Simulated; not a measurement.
What does this script print? It uses the Python package of the program (0.2.0).

The script reads `ch6b2si.xyz`:
```text
10

B    -1.32250    0.97670   -0.83690
Si    0.34770    0.13620   -0.72160
B     0.16620   -1.36660    0.63430
C     1.08740   -0.03430    0.91660
H    -1.86960    1.18010   -1.92300
H    -1.89160    1.45780    0.12320
H     1.06490   -0.40590   -1.89620
H    -0.16420   -2.40820    0.98120
H     0.55320    0.62060    1.73360
H     2.11160   -0.20750    0.99170
```

`bde.py`
```python
# -*- coding: utf-8 -*-
'''Cost of removing each kind of hydrogen from CH6B2Si, fragments frozen.'''

import dft as az


def energy_of(molecule, charge=0, unpaired=0):
    calc = (
        molecule.calculation()
        .basis(gaussian='aug-cc-pVDZ')
        .functional('B3LYP')
    )
    if charge:
        calc = calc.charge(charge)
    if unpaired:
        calc = calc.spin('collinear', total=unpaired)
    report = calc.run(threads=1).report
    if report['published_state_doubts']:
        print('  doubts:', report['published_state_doubts'])
    return report['free_energy_ev']

def without(molecule, index):
    rest = az.Crystal.molecule()
    for i, site in enumerate(molecule.cartesian_sites):
        if i != index:
            rest = rest.atom(site.symbol, site.position_ang)
    return rest


def main():
    mol = az.Crystal.molecule_from_extxyz('ch6b2si.xyz')

    whole = energy_of(mol, 0)
    hydrogen = energy_of(az.Crystal.molecule().atom('H', (0, 0, 0)), 0, 1)
    print(f'E(molecule) = {whole:.5f} eV, E(H) = {hydrogen:.5f} eV')
    for index in [5, 6, 7]:
        radical = energy_of(without(mol, index), 0, 1)
        print(f'H{index}: homolysis {(radical + hydrogen - whole):.3f} eV')
        anion = energy_of(without(mol, index), -1)
        print(f'H{index}: loss of a proton {(anion - whole):.3f} eV')


if __name__ == '__main__':
    main()
```

Output of `python bde.py`:
```text
E(molecule) = -10362.45358 eV, E(H) = -13.65079 eV
H5: homolysis 4.570 eV
H5: loss of a proton 17.601 eV
H6: homolysis 3.780 eV
H6: loss of a proton 15.598 eV
H7: homolysis 4.492 eV
H7: loss of a proton 16.350 eV
```

The settings weren't tested for convergence. The geometry is a force-field or estimated start, not a minimum of this method, and the basis set is short of its limit. All parts are taken at fixed geometry, without zero-point energy. b3lyp holds the VWN-RPA fit, as in Gaussian; the form of ORCA and Turbomole is b3lyp5. Wall time of the script: 79 s on 1 thread of Arm Neoverse V1, with other jobs on the host, peak memory 0.46 GiB.
